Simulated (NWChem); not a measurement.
2,3,3,3-tetrafluoropropene (C3H2F4); SMILES C=C(F)C(F)(F)F

```xyz
9

C     -1.2579     1.5822     0.0008
C     -0.1147     0.9128     0.0003
F      1.0736     1.5019    -0.0014
C      0.0216    -0.5880     0.0000
F      0.6808    -1.0020    -1.0814
F      0.7034    -1.0001     1.0679
F     -1.1712    -1.1760     0.0128
H     -2.2040     1.0433     0.0024
H     -1.2557     2.6732    -0.0001
```
Atoms are numbered in this order, from 1.

Results from NWChem. Pople sets run with spherical d functions. Coordinates come from a PBE0/def2-SVP optimisation. Static field.

Task: Order these by “isotropic polarisability (bohr³)”, lowest first: PBE/6-31+G*; PBE/def2-SVPD; PBE/6-31G*.

Result: PBE/6-31G* (32.3), PBE/6-31+G* (40.2), PBE/def2-SVPD (42.6)
